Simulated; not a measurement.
# KAg3Se2: one candidate structure

Where does KAg3Se2 go from the start given, LaAl3Pd2 type (P6/mmm, No. 191)?

Method: DFT PBE, scalar-relativistic, plane waves, PAW.

2 further runs of the same task are left out: 2 set aside as unsound or not needed.

### 1 The starting structure

It takes space group P6/mmm (No. 191, hexagonal). Conventional cell: a = 6.007 Å, b = 6.007 Å, c = 4.610 Å, α = 90.00°, β = 90.00°, γ = 120.00°. K (site symmetry 6/mmm) has 6 Se at 3.47 Å and 12 Ag at 3.79 Å as nearest neighbours. Ag (site symmetry mmm) has 4 Se at 2.88 Å and 4 Ag at 3.00 Å as nearest neighbours. Se (site symmetry -6m2) is surrounded by 6 Ag at 2.88 Å and 3 K at 3.47 Å.

As a file:

```
CELL_PARAMETERS angstrom
6.00723 0.00000 0.00000
-3.00361 5.20241 0.00000
0.00000 0.00000 4.60964
ATOMIC_POSITIONS crystal
K 0.00000 0.00000 0.00000
Ag 0.50000 0.00000 0.50000
Ag 0.50000 0.50000 0.50000
Ag 0.00000 0.50000 0.50000
Se 0.33333 0.66667 0.00000
Se 0.66667 0.33333 0.00000
```

### 2 A first look at the start

input.yaml

```yaml
crystal:
  lattice:
    - [6.0072292719, 0.0, 0.0]
    - [-3.0036146359, 5.2024131558, 0.0]
    - [0.0, 0.0, 4.6096389373]
  atoms:
    - { symbol: K, position: [0.0, 0.0, 0.0] }
    - { symbol: Ag, position: [0.5, 0.0, 0.5] }
    - { symbol: Ag, position: [0.5, 0.5, 0.5] }
    - { symbol: Ag, position: [0.0, 0.5, 0.5] }
    - { symbol: Se, position: [0.3333333333, 0.6666666667, 0.0] }
    - { symbol: Se, position: [0.6666666667, 0.3333333333, 0.0] }
basis:
  ecutwfc: 420
kpoints:
  mp_grid: { grid: [6, 6, 4] }
hamiltonian:
  xc: pbe
scf:
  occupations: { method: gaussian, width: 0.1 }
  lower_state_search: "off"
output:
  forces: true
  stress: true
  eigenvalues: true
```

The run is started by

```console
$ dft run input.yaml --threads 1 --pin off --max-ram 2560MiB --backend cpu --events-out ev --progress --plain --runs-dir out
```

Log (excerpt; [...] marks lines left out):

```text
[...]
SCF converged after 6 iterations
Free energy (F): -35248.549698 eV
[...]
E sigma→0 (E₀):  -35248.542768 eV
Entropy (-TS):   -0.013859 eV (-2.310 meV/atom)
Fermi energy:    10.013608 eV
[...]
--- Forces (eV/Å), atoms counted from 1 ---
  atom   1  K     -0.00000000     0.00000000     0.00000000
  atom   2  Ag     0.00000000     0.00000000     0.00000000
  atom   3  Ag     0.00000000     0.00000000     0.00000000
  atom   4  Ag     0.00000000     0.00000000     0.00000000
  atom   5  Se     0.00000000    -0.00000000     0.00000000
  atom   6  Se    -0.00000000     0.00000000     0.00000000
[...]
--- Stress (GPa, compression-positive) ---
        2.111249       0.000000       0.000000
        0.000000       2.111249       0.000000
        0.000000       0.000000      -4.566781
  P = ⅓ Tr σ = -0.1148 GPa (-1.148 kbar)
--- Band table (eV; the first three rows and the last of 21) ---
[...]
```

It took 11 s on 1 thread of Arm Neoverse V2, shared host; peak memory 0.46 GiB.

The probe gives pressure -0.1 GPa, largest force 0.00 eV/Å, gap on this mesh none (metal). By this gap the next run takes a mesh of 6×6×8.

(Continued in part 2 of 3.)
